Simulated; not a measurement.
# VSn3: a trial structure relaxed

Where does VSn3 go from the start given, Cu3Au (L1_2) type (Pm-3m, No. 221)?

Computed with an electronic-structure code (DFT PBE, scalar-relativistic, plane waves, PAW, unless a step's input says otherwise).

1 further run of the same task is left out (it didn't finish).

## 1. The system as given

The structure is cubic, space group Pm-3m (No. 221). Conventional cell: a = 4.448 Å, b = 4.448 Å, c = 4.448 Å, α = 90.00°, β = 90.00°, γ = 90.00°. Around V (site symmetry m-3m) lie 12 Sn at 3.15 Å. Sn (site symmetry 4/mmm) is surrounded by 4 V at 3.15 Å and 8 Sn at 3.15 Å.

Structure file:

```cif
data_structure
_symmetry_space_group_name_H-M 'Pm-3m'
_symmetry_Int_Tables_number 221
_cell_length_a 4.4483
_cell_length_b 4.4483
_cell_length_c 4.4483
_cell_angle_alpha 90.000
_cell_angle_beta 90.000
_cell_angle_gamma 90.000
_cell_volume 88.02
loop_
_atom_site_label
_atom_site_type_symbol
_atom_site_symmetry_multiplicity
_atom_site_Wyckoff_symbol
_atom_site_fract_x
_atom_site_fract_y
_atom_site_fract_z
_atom_site_occupancy
V1 V 1 a 0.00000 0.00000 0.00000 1
Sn1 Sn 3 c 0.00000 0.50000 0.50000 1
```

## 2. Probe: one point at the start

File input.yaml:

```yaml
crystal:
  lattice:
    - [4.4482825872, 0.0, 0.0]
    - [0.0, 4.4482825872, 0.0]
    - [0.0, 0.0, 4.4482825872]
  atoms:
    - { symbol: V, position: [0.0, 0.0, 0.0], spin: 2.0 }
    - { symbol: Sn, position: [0.0, 0.5, 0.5] }
    - { symbol: Sn, position: [0.5, 0.0, 0.5] }
    - { symbol: Sn, position: [0.5, 0.5, 0.0] }
basis:
  ecutwfc: 420
kpoints:
  mp_grid: { grid: [4, 4, 4] }
hamiltonian:
  xc: pbe
scf:
  occupations: { method: gaussian, width: 0.1 }
  lower_state_search: "off"
output:
  forces: true
  stress: true
  eigenvalues: true
  populations: true
magnetization:
  spin_polarized: true
```

Started as:

```
$ dft run input.yaml --threads 1 --pin off --max-ram 2560MiB --backend cpu --events-out ev --progress --plain --runs-dir out
```

Log, cut to the lines that bear on the results:

```text
Warning: RAYON_NUM_THREADS=1 ignored (pool sized by the plan → 1); use --threads N
[...]
Pseudopotentials: kind: paw
Pseudopotential: V, paw, valence charge 13, recommended cutoff 420 eV (normal), V.paw
Pseudopotential: Sn, paw, valence charge 14, recommended cutoff 420 eV (normal), Sn.paw
Functional definition: PBE
[...]
Crystal: 4 atoms, lattice volume = 88.019 Å³
Basis set: ecut = 420 eV, 1743 PW (Γ), exchange–correlation on 60×60×60 points (8 copies of the dense FFT grid, shifted against one another)
Bands: 35, of which v1, the nominal top of the filled ones, is band 28 counted from 1 (27 counted from 0)
Symmetry: 48 space group operations
Space group: Pm-3m (ITA 221), of the structure as read, at distance tolerance 4.4e-5 Å
Magnetic group: BNS 221.92 (UNI 1594), of the structure as read, at distance tolerance 4.4e-5 Å
k-points: 10 of 64
[...]
Starting moments: Σ|m| = 2 μB on 1 of 4 sites
[...]
SCF iter   1: F=—  HF=-20984.093255 eV  |F-HF|=—  |Δ(HF+E_count)|=         —  Δρ=5.92e-2 (↑5.92e-2 ↓1.79e-2)  dr2=8.74e0  dr2_m=4.68e-1  M=2.930 μB ∫|m|=3.066 μB  β_m=1.00  ethr=3.10e-3  ⟨swp⟩=7.0  Hψ=2860  notcnv=0
[...]
spin=Collinear: Kerker preconditioning applied to the charge; magnetization (m = ρ↑ − ρ↓) channel mixes plain (no charge-response kernel on spin).
[...]
spin=Collinear: Resta preconditioning applied to the charge; magnetization (m = ρ↑ − ρ↓) channel mixes plain (no charge-response kernel on spin).
[...]
SCF iter  15: F=-20983.611586 eV  HF=-20983.611586 eV  |F-HF|=1.04e-8  |Δ(HF+E_count)|=   1.60e-8  Δρ=3.93e-6 (↑3.93e-6 ↓1.15e-6)  dr2=1.41e-8  dr2_m=4.59e-9  M=2.656 μB ∫|m|=3.043 μB  ethr=1.82e-10  ⟨swp⟩=7.2  Hψ=2690  notcnv=0
[...]
SCF converged after 15 iterations
Magnetization: 2.6561 μB (28.8281 up, 26.1719 down)
Absolute magnetization: 3.0476 μB (∫|ρ↑−ρ↓|, with the PAW one-centre terms)
Spin contamination: 0.1548 ħ² per cell (⟨S²⟩ above its minimum at these occupations)
Per-site moments (μB) at R_I (Å): [(2.559908475013375, 1.2974819475928032), (-0.037243720477823046, 1.2974819475928032), (-0.03724372047782291, 1.2974819475928032), (-0.03724372047782249, 1.2974819475928032)]
Free energy (F): -20983.611586 eV
[...]
E sigma→0 (E₀):  -20983.601661 eV
Entropy (-TS):   -0.019850 eV (-4.963 meV/atom)
Fermi energy:    13.203599 eV
[...]
--- Forces (eV/Å), atoms counted from 1 ---
  atom   1  V     -0.00000000     0.00000000    -0.00000000
  atom   2  Sn     0.00000000    -0.00000000     0.00000000
  atom   3  Sn     0.00000000    -0.00000000     0.00000000
  atom   4  Sn     0.00000000    -0.00000000     0.00000000
[...]
--- Stress (GPa, compression-positive) ---
        4.125079      -0.000000      -0.000000
       -0.000000       4.125079       0.000000
        0.000000       0.000000       4.125079
  P = ⅓ Tr σ = 4.1251 GPa (41.251 kbar)
--- Band table (eV; the first three rows and the last of 20) ---
[...]
--- Löwdin populations: 4 sites ---
  site symbol       q [e]    m [muB]
     0      V     12.4507     2.8624
     1     Sn     14.1070    -0.0833
     2     Sn     14.1070    -0.0833
     3     Sn     14.1070    -0.0833
  spilling = 0.004151 (of n_electrons = 55.000000)
```

It took 7.1 s on 1 thread of Arm Neoverse V1, shared host; peak memory 0.37 GiB.

By site:

| atom | moment in the atom's sphere (μB) | Löwdin electrons |
| --- | --- | --- |
| V1 | 2.56 | 12.45 |
| Sn2 | -0.04 | 14.11 |
| Sn3 | -0.04 | 14.11 |
| Sn4 | -0.04 | 14.11 |

The Löwdin counts miss 0.23 of the 55 electrons, which the atomic orbitals do not span, so they are no charges.

The probe gives pressure 4.1 GPa, largest force 0.00 eV/Å, gap on this mesh none (metal). With stress or forces this large, a rough relaxation on a coarse mesh goes ahead of the careful one.

## 3. A loose first relaxation

input.yaml, as its differences from that of step 2:

```diff
@@ -6,3 +6,3 @@
   atoms:
-    - { symbol: V, position: [0.0, 0.0, 0.0], spin: 2.0 }
+    - { symbol: V, position: [0.0, 0.0, 0.0], spin: 2.82 }
     - { symbol: Sn, position: [0.0, 0.5, 0.5] }
@@ -26 +26,6 @@
   spin_polarized: true
+relax:
+  adjacent_minimum: "off"
+  f_tol: 0.04
+  max_steps: 70
+  cell: { stress_tol: 0.4 }
```

Started as:

```
$ dft run input.yaml --threads 1 --pin off --max-ram 2560MiB --backend cpu --events-out ev --progress --plain --runs-dir out
```

Log:

```text
Warning: RAYON_NUM_THREADS=1 ignored (pool sized by the plan → 1); use --threads N
Engine: dft, aarch64-unknown-linux-gnu
[... 4 set-up lines as earlier in the session ...]
  parameter kappa = 0.804
  parameter beta = 0.06672455060314922
  exchange = pbe_x(kappa = kappa, mu = beta*pi^2/3)
  correlation = pbe_c(beta = beta)
Crystal: 4 atoms, lattice volume = 88.019 Å³
Basis set: ecut = 420 eV, 1743 PW (Γ), exchange–correlation on 60×60×60 points (8 copies of the dense FFT grid, shifted against one another)
Bands: 35, of which v1, the nominal top of the filled ones, is band 28 counted from 1 (27 counted from 0)
[... 2 set-up lines as earlier in the session ...]
Magnetic group: BNS 221.92 (UNI 1594), of the structure as read, at distance tolerance 4.4e-5 Å
k-points: 10 of 64
Non-local potential: V, projectors of the file, l = 0: 3, l = 1: 2, l = 2: 3, l = 3: 1
Non-local potential: Sn, projectors of the file, l = 0: 2, l = 1: 2, l = 2: 2, l = 3: 2
PAW form: soft (Blöchl's): semilocal exchange-correlation on the pseudo side does not see the compensation charge
PAW one-centre angular grid: V, 590 points (default); XC on 64 Gauss nodes
PAW one-centre angular grid: Sn, 590 points (default); XC on 64 Gauss nodes
Initial density: superposition of atomic densities (chi_scale 0.1, normalization cell)
Starting moments: Σ|m| = 2.82 μB on 1 of 4 sites
Initial wavefunctions: pseudopotential atomic-orbital guess
Functional: x = pbe(κ = 0.804, μ = 0.2195149727645171), c = pbe(β = 0.06672455060314922)
SCF iter   1: F=—  HF=-20984.241062 eV  |F-HF|=—  |Δ(HF+E_count)|=         —  Δρ=5.14e-2 (↑5.14e-2 ↓3.34e-2)  dr2=1.05e1  dr2_m=1.66e-1  M=3.392 μB ∫|m|=3.521 μB  β_m=1.00  ethr=3.10e-3  ⟨swp⟩=7.0  Hψ=2858  notcnv=0
preconditioner: auto → Kerker (q_TF=auto, 2.523 Å⁻¹)  [metal: Δε(μ)=0.046 eV  Ē_g=16.882 eV  σ=0.100 eV  W_gap=0.25  n_scr=26 (ndim 8)  ℏωp=27.1 eV  f_vac=0.000  D(μ)=4.78/eV (n_scr^D=32)]
spin=Collinear: Kerker preconditioning applied to the charge; magnetization (m = ρ↑ − ρ↓) channel mixes plain (no charge-response kernel on spin).
SCF iter   2: F=—  HF=-20983.691408 eV  |F-HF|=—  |Δ(HF+E_count)|=   5.50e-1  Δρ=3.65e-2 (↑3.65e-2 ↓1.20e-2)  dr2=6.12e-1  dr2_m=4.14e-1  M=2.617 μB ∫|m|=2.957 μB  β_m=0.30  ethr=3.10e-3  ⟨swp⟩=2.7  Hψ=1336  notcnv=0  defer=33
SCF iter   3: F=—  HF=-20983.640556 eV  |F-HF|=—  |Δ(HF+E_count)|=   5.09e-2  Δρ=1.34e-2 (↑1.34e-2 ↓9.64e-3)  dr2=2.36e-1  dr2_m=7.51e-2  M=2.806 μB ∫|m|=3.147 μB  β_m=1.00  ethr=1.11e-3  ⟨swp⟩=2.1  Hψ=1137  notcnv=0  defer=32
SCF iter   4: F=—  HF=-20983.628882 eV  |F-HF|=—  |Δ(HF+E_count)|=   1.17e-2  Δρ=3.87e-3 (↑3.87e-3 ↓2.57e-3)  dr2=2.77e-2  dr2_m=7.07e-4  M=2.817 μB ∫|m|=3.171 μB  β_m=1.00  ethr=4.29e-4  ⟨swp⟩=2.1  Hψ=1326  notcnv=0  defer=33
SCF iter   5: F=—  HF=-20983.615621 eV  |F-HF|=—  |Δ(HF+E_count)|=   1.33e-2  Δρ=6.11e-3 (↑6.11e-3 ↓1.47e-3)  dr2=3.98e-2  dr2_m=1.05e-2  M=2.690 μB ∫|m|=3.074 μB  β_m=0.30  ethr=5.04e-5  ⟨swp⟩=2.0  Hψ=1334  notcnv=0  defer=33
SCF iter   6: F=—  HF=-20983.611472 eV  |F-HF|=—  |Δ(HF+E_count)|=   4.15e-3  Δρ=1.61e-3 (↑8.83e-4 ↓1.61e-3)  dr2=7.67e-3  dr2_m=1.66e-4  M=2.760 μB ∫|m|=3.132 μB  β_m=0.30  ethr=5.04e-5  ⟨swp⟩=2.2  Hψ=878  notcnv=0  defer=33
SCF iter   7: F=—  HF=-20983.610318 eV  |F-HF|=—  |Δ(HF+E_count)|=   1.15e-3  Δρ=1.98e-3 (↑1.98e-3 ↓1.33e-3)  dr2=1.41e-3  dr2_m=2.10e-3  M=2.712 μB ∫|m|=3.092 μB  β_m=0.30  ethr=1.39e-5  ⟨swp⟩=1.5  Hψ=754  notcnv=0  defer=33
Mixer restart at iter 7: flushing history
spin-set hold released at iteration 7 (site moments contracting): the magnetisation degrees of freedom join the quasi-Newton model from the next iteration; the mixer history was flushed
SCF iter   8: F=—  HF=-20983.610518 eV  |F-HF|=—  |Δ(HF+E_count)|=   2.01e-4  Δρ=1.22e-3 (↑1.22e-3 ↓1.20e-3)  dr2=2.14e-4  dr2_m=1.11e-3  M=2.708 μB ∫|m|=3.089 μB  β_m=0.65  ethr=2.56e-6  ⟨swp⟩=1.6  Hψ=708  notcnv=0  defer=33
SCF iter   9: F=—  HF=-20983.612116 eV  |F-HF|=—  |Δ(HF+E_count)|=   1.60e-3  Δρ=3.02e-3 (↑3.02e-3 ↓4.69e-4)  dr2=9.66e-3  dr2_m=2.27e-3  M=2.646 μB ∫|m|=3.037 μB  β_m=0.49  ethr=3.90e-7  ⟨swp⟩=2.1  Hψ=1235  notcnv=0  defer=33
SCF iter  10: F=—  HF=-20983.611560 eV  |F-HF|=—  |Δ(HF+E_count)|=   5.56e-4  Δρ=4.83e-4 (↑4.83e-4 ↓3.62e-4)  dr2=5.34e-5  dr2_m=1.32e-4  M=2.666 μB ∫|m|=3.053 μB  β_m=0.75  ethr=3.90e-7  ⟨swp⟩=2.0  Hψ=1222  notcnv=0  defer=33
SCF iter  11: F=—  HF=-20983.611586 eV  |F-HF|=—  |Δ(HF+E_count)|=   2.59e-5  Δρ=1.69e-4 (↑1.69e-4 ↓6.44e-5)  dr2=2.71e-5  dr2_m=8.51e-6  M=2.658 μB ∫|m|=3.045 μB  β_m=0.87  ethr=9.71e-8  ⟨swp⟩=2.0  Hψ=1050  notcnv=0  defer=33
SCF iter  12: F=—  HF=-20983.611586 eV  |F-HF|=—  |Δ(HF+E_count)|=   1.84e-7  Δρ=1.86e-5 (↑1.58e-5 ↓1.86e-5)  dr2=1.34e-6  dr2_m=7.23e-8  M=2.657 μB ∫|m|=3.043 μB  β_m=0.94  ethr=4.94e-8  ⟨swp⟩=2.0  Hψ=791  notcnv=0  defer=33
SCF iter  13: F=—  HF=-20983.611586 eV  |F-HF|=—  |Δ(HF+E_count)|=   1.72e-7  Δρ=2.09e-5 (↑2.09e-5 ↓3.83e-6)  dr2=5.30e-7  dr2_m=9.63e-8  M=2.656 μB ∫|m|=3.043 μB  β_m=0.97  ethr=2.44e-9  ⟨swp⟩=2.0  Hψ=1020  notcnv=0  defer=33
SCF iter  14: F=-20983.611586 eV  HF=-20983.611586 eV  |F-HF|=3.78e-10  |Δ(HF+E_count)|=   1.35e-8  Δρ=8.80e-7 (↑6.22e-7 ↓8.80e-7)  dr2=1.25e-9  dr2_m=1.82e-10  M=2.656 μB ∫|m|=3.043 μB  ethr=1.82e-10  ⟨swp⟩=7.5  Hψ=2710  notcnv=0
SCF 1 converged in 14 iterations: F = -20983.611586 eV  dr2 = 1.25e-9
relax step   1: F+E_penalty+E_count = -20983.61158640 eV  Δ(F+E_penalty+E_count) = +0.000e0 eV  max|allowed force component| = 4.142e-29 eV/Å  Δτ_max = 0.0000 Å  P = +4.125 GPa  Ω = 88.019 Å³  (14 SCF iters, dr2 threshold 1.00e-7 eV, accepted)
[... 19 lines left out ...]
relax step   2: F+E_penalty+E_count = -20983.66019765 eV  Δ(F+E_penalty+E_count) = -4.861e-2 eV  max|allowed force component| = 2.986e-29 eV/Å  Δτ_max = 0.0000 Å  P = -1.504 GPa  Ω = 96.998 Å³  energy of the carried Pulay correction = -2.403e-3 eV  (10 SCF iters, dr2 threshold 4.00e-7 eV, accepted)
[... 14 lines left out ...]
relax step   3: F+E_penalty+E_count = -20983.67591861 eV  Δ(F+E_penalty+E_count) = -1.572e-2 eV  max|allowed force component| = 3.550e-29 eV/Å  Δτ_max = 0.0000 Å  P = -0.354 GPa  Ω = 94.424 Å³  energy of the carried Pulay correction = -1.738e-3 eV  (8 SCF iters, dr2 threshold 4.00e-7 eV, accepted)
[... 13 lines left out ...]
relax step   4: F+E_penalty+E_count = -20983.67767090 eV  Δ(F+E_penalty+E_count) = -1.752e-3 eV  max|allowed force component| = 1.086e-29 eV/Å  Δτ_max = 0.0000 Å  P = -0.354 GPa  Ω = 94.424 Å³  stress off target by 3.54e-1 GPa  SCF on the basis re-selected at this cell (its energy is not comparable with the rows above)  (7 SCF iters)
basis re-selected at this cell: Δ(F+E_penalty+E_count) = -1.752e-3 eV, ΔP = -0.000 GPa vs the last step (what re-selecting the basis moved, of the pressure what is left beyond the Pulay correction that the steps carried, after the strain that the cell walked since its last selection, with what the two solves' SCF thresholds leave and, on support functions, any second-order correction that the steps lacked; it is no measure of the basis error at this ecutwfc). The dense FFT grid was sized anew with the basis: this SCF ran on 32×32×32 points, the steps before it on 30×30×30, so part of this shift can come from that change (see relax.cell in the input reference). This SCF's stress stands 3.54e-1 GPa from its target on what of the cell is left free (relax.cell.stress_tol is 4.00e-1 GPa) and its largest allowed force component is 1.09e-29 eV/Å (relax.f_tol is 4.00e-2 eV/Å): within both
SCF converged after 7 iterations
Magnetization: 2.9554 μB (28.9777 up, 26.0223 down)
Absolute magnetization: 3.2617 μB (∫|ρ↑−ρ↓|, with the PAW one-centre terms)
Spin contamination: 0.1575 ħ² per cell (⟨S²⟩ above its minimum at these occupations)
Per-site moments (μB) at R_I (Å): [(2.7780114133477203, 1.3282213765750714), (-0.02407928028131198, 1.3282213765750714), (-0.024079280281311587, 1.3282213765750714), (-0.02407928028131196, 1.3282213765750714)]
Free energy (F): -20983.677671 eV
Harris-Foulkes:  -20983.677671 eV  (|F-HF|=2.40e-10)
Internal energy: -20983.651123 eV  (E = F + TS)
E sigma→0 (E₀):  -20983.664397 eV
Entropy (-TS):   -0.026548 eV (-6.637 meV/atom)
Fermi energy:    12.075416 eV
--- Per-component energies (eV) ---
  E_band       = -401.359815
  E_kinetic    = 893.662511
  E_local      = -3470.592527  (includes V_loc(G=0)·N_el)
  E_nonlocal   = -135.664667
  E_hartree    = 2016.060308
  E_xc         = -1276.385518
  E_vxc        = -451.128151  (∫ρ·V_xc dr)
  E_paw        = -13525.894573  (= ΣΔE_a)
  E_vpaw       = -1269.758625  (= ΣTr[D̂ρ^β])
  E_aug_tail   = 0.000277  (compensation charges beyond the density's cutoff)
  E_ewald      = -5484.836934
  E_smearing   = -0.026548  (= −TS)
  E_closure    = 0.000000  (closes the sum)
  Σ components = -20983.677671   (vs F -20983.677671, Δ=0.00e0)
--- Forces (eV/Å), atoms counted from 1 ---
  atom   1  V     -0.00000000    -0.00000000     0.00000000
  atom   2  Sn    -0.00000000    -0.00000000     0.00000000
  atom   3  Sn    -0.00000000    -0.00000000     0.00000000
  atom   4  Sn    -0.00000000     0.00000000     0.00000000
  max |Σ_I F_I| component: 1.79e-29 eV/Å
--- Stress (GPa, compression-positive) ---
       -0.354246       0.000000       0.000000
        0.000000      -0.354246       0.000000
        0.000000       0.000000      -0.354246
  P = ⅓ Tr σ = -0.3542 GPa (-3.542 kbar)
--- Band table (eV; the first three rows and the last of 20) ---
  k-point 0 ↑: bands = ["-52.8033", "-26.6915", "-26.6915", "-26.6915", "-9.6622", "-9.6622", "-9.6622", "-9.6565", "-9.5050", "-9.5050", "-9.4288", "-9.4288", "-9.4277", "-9.4277", "-9.4277", "-9.3159", "-9.3159", "-9.3159", "-9.3045", "0.7866", "7.2428", "7.2428", "8.7217", "8.7217", "8.7217", "11.5655", "11.5655", "11.5655", "12.0210", "12.0210", "12.4207", "14.6850", "14.6850", "14.6850", "16.4304"]
[... 3 lines left out ...]
--- Relaxed structure (3 steps of the walk, 3 accepted, 1 SCFs on fresh bases) ---
  F+E_penalty+E_count = -20983.67767090 eV   max|allowed force component| = 1.086e-29 eV/Å   (the final SCF, on the basis selected at the relaxed cell)
  cell:  # Å, volume = 94.4245 Å³
    - [4.553669538391098, 9.709896802952313e-34, -7.703719777548943e-34]
    - [9.709896802952313e-34, 4.553669538391098, -2.5679065925163143e-34]
    - [-9.62964972193618e-34, -2.5679065925163143e-34, 4.553669538391098]
  atoms:
    - { symbol: V, position: [9.380807381345579e-35, -2.255001774386442e-36, -5.412004258483859e-36] }
    - { symbol: Sn, position: [-6.49440511017579e-35, 0.5, 0.5] }
    - { symbol: Sn, position: [0.5, -9.020007097010431e-37, 0.5] }
    - { symbol: Sn, position: [0.5, 0.5, -5.412004258474016e-36] }
--- Löwdin populations: 4 sites ---
  site symbol       q [e]    m [muB]
     0      V     12.4147     3.0925
     1     Sn     14.1221    -0.0620
     2     Sn     14.1221    -0.0620
     3     Sn     14.1221    -0.0620
  spilling = 0.003983 (of n_electrons = 55.000000)
```

Run time: 21 s. Hardware: 1 thread of Arm Neoverse V1, shared host; peak memory 0.39 GiB.

Relaxation path:

| step | E - E(step 1) (eV/cell) | largest force component (eV/Å) | pressure (GPa) | volume (Å³) |
| --- | --- | --- | --- | --- |
| 1 | 0.0000 | 0.0000 | 4.13 | 88.02 |
| 2 | -0.0486 | 0.0000 | -1.50 | 97.00 |
| 3 | -0.0643 | 0.0000 | -0.35 | 94.42 |
| 4 | -0.0661 | 0.0000 | -0.35 | 94.42 |

Step 1 is the start. Step 4 repeats the geometry before it on a plane-wave basis chosen anew for that cell, so its energy need not be comparable with the rows above.

|  | before | after | change |
| --- | --- | --- | --- |
| a (Å) | 4.448 | 4.554 | +2.4 % |
| b (Å) | 4.448 | 4.554 | +2.4 % |
| c (Å) | 4.448 | 4.554 | +2.4 % |
| volume (Å³/atom) | 22.00 | 23.61 | +7.3 % |
| shortest distance (Å) | 3.145 | 3.220 | +2.4 % |
| space group (0.01 Å) | Pm-3m | Pm-3m | same |

The run keeps the 48 symmetry operations of the start, so it could not have lowered the symmetry.

Site by site:

| atom | moment in the atom's sphere (μB) | Löwdin electrons |
| --- | --- | --- |
| V1 | 2.78 | 12.41 |
| Sn2 | -0.02 | 14.12 |
| Sn3 | -0.02 | 14.12 |
| Sn4 | -0.02 | 14.12 |

The Löwdin counts miss 0.22 of the 55 electrons, which the atomic orbitals do not span, so they are no charges.

## 4. Full relaxation

File input.yaml:

```yaml
crystal:
  lattice:
    - [4.5536695384, 0.0, 0.0]
    - [0.0, 4.5536695384, 0.0]
    - [0.0, 0.0, 4.5536695384]
  atoms:
    - { symbol: V, position: [0.0, 0.0, 0.0], spin: 3.06 }
    - { symbol: Sn, position: [0.0, 0.5, 0.5] }
    - { symbol: Sn, position: [0.5, 0.0, 0.5] }
    - { symbol: Sn, position: [0.5, 0.5, 0.0] }
basis:
  ecutwfc: 420
kpoints:
  mp_grid: { grid: [10, 10, 10] }
hamiltonian:
  xc: pbe
scf:
  occupations: { method: gaussian, width: 0.1 }
output:
  forces: true
  stress: true
  eigenvalues: true
  populations: true
magnetization:
  spin_polarized: true
relax:
  adjacent_minimum: "off"
  f_tol: 0.01
  max_steps: 80
  cell: { stress_tol: 0.05 }
```

Started as:

```
$ dft run input.yaml --threads 1 --pin off --max-ram 2560MiB --backend cpu --events-out ev --progress --plain --runs-dir out
```

Log, cut to the lines that bear on the results:

```text
Warning: where an SCF of this run starts from atoms to list the orders of its open shells, V (site 0, from 0) starts with 3.00 μB on its 3d shell, in the place of the 3.06 μB that the deck gives it: its open shells can hold no more by Hund's first rule. To start from spheres of the given [...]
Warning: RAYON_NUM_THREADS=1 ignored (pool sized by the plan → 1); use --threads N
[...]
[... 4 set-up lines as earlier in the session ...]
[...]
Crystal: 4 atoms, lattice volume = 94.424 Å³
Basis set: ecut = 420 eV, 1839 PW (Γ), exchange–correlation on 64×64×64 points (8 copies of the dense FFT grid, shifted against one another)
Bands: 35, of which v1, the nominal top of the filled ones, is band 28 counted from 1 (27 counted from 0)
[... 1 set-up line as earlier in the session ...]
Space group: Pm-3m (ITA 221), of the structure as read, at distance tolerance 4.6e-5 Å
[...]
       -0.000000       0.037048      -0.000000
       -0.000000      -0.000000       0.037048
  P = ⅓ Tr σ = 0.0370 GPa (0.370 kbar)
--- Band table (eV; the first three rows and the last of 112) ---
[...]
--- Relaxed structure (2 steps of the walk, 2 accepted, 1 SCFs on fresh bases) ---
  F+E_penalty+E_count = -20983.75667023 eV   max|allowed force component| = 2.478e-29 eV/Å   (the final SCF, on the basis selected at the relaxed cell)
  cell:  # Å, volume = 94.2234 Å³
    - [4.550434305843539, 3.209883240645393e-35, -4.012354050806741e-35]
    - [3.209883240645393e-35, 4.550434305843539, 1.2037062152420224e-35]
    - [-4.012354050806741e-35, 1.2037062152420224e-35, 4.550434305843539]
  atoms:
    - { symbol: V, position: [-1.872391548412657e-35, 1.0793786573202374e-35, -1.982532227731049e-36] }
    - { symbol: Sn, position: [2.3570105374135803e-35, 0.5, 0.5] }
    - { symbol: Sn, position: [0.5, -3.3042203795517476e-36, 0.5] }
    - { symbol: Sn, position: [0.5, 0.5, 1.5419695104574818e-36] }
--- Löwdin populations: 4 sites ---
  site symbol       q [e]    m [muB]
     0      V     12.4113     3.0615
     1     Sn     14.1267    -0.0729
     2     Sn     14.1267    -0.0729
     3     Sn     14.1267    -0.0729
  spilling = 0.003789 (of n_electrons = 55.000000)
```

It took 86 s on 1 thread of Arm Neoverse V1, shared host; peak memory 0.57 GiB.

Relaxation path:

| step | energy from step 1 (eV/cell) | largest force component (eV/Å) | pressure (GPa) | volume (Å³) |
| --- | --- | --- | --- | --- |
| 1 | 0.0000 | 0.0000 | -0.09 | 94.42 |
| 2 | -0.0001 | 0.0000 | 0.04 | 94.22 |
| 3 | 0.0000 | 0.0000 | 0.04 | 94.22 |

Step 1 is the start. Step 3 repeats the geometry before it on a plane-wave basis chosen anew for that cell, so its energy need not be comparable with the rows above.

|  | before | after | change |
| --- | --- | --- | --- |
| a (Å) | 4.554 | 4.550 | -0.1 % |
| b (Å) | 4.554 | 4.550 | -0.1 % |
| c (Å) | 4.554 | 4.550 | -0.1 % |
| volume (Å³/atom) | 23.61 | 23.56 | -0.2 % |
| shortest distance (Å) | 3.220 | 3.218 | -0.1 % |
| space group (0.01 Å) | Pm-3m | Pm-3m | same |

The run keeps the 48 symmetry operations of the start, so it could not have lowered the symmetry.

Site by site:

```
atom  moment in the atom's sphere (μB)  Löwdin electrons
  V1                              2.75             12.41
 Sn2                             -0.03             14.13
 Sn3                             -0.03             14.13
 Sn4                             -0.03             14.13
```

The Löwdin counts miss 0.21 of the 55 electrons, which the atomic orbitals do not span, so they are no charges.

[end of part 1 of 2]
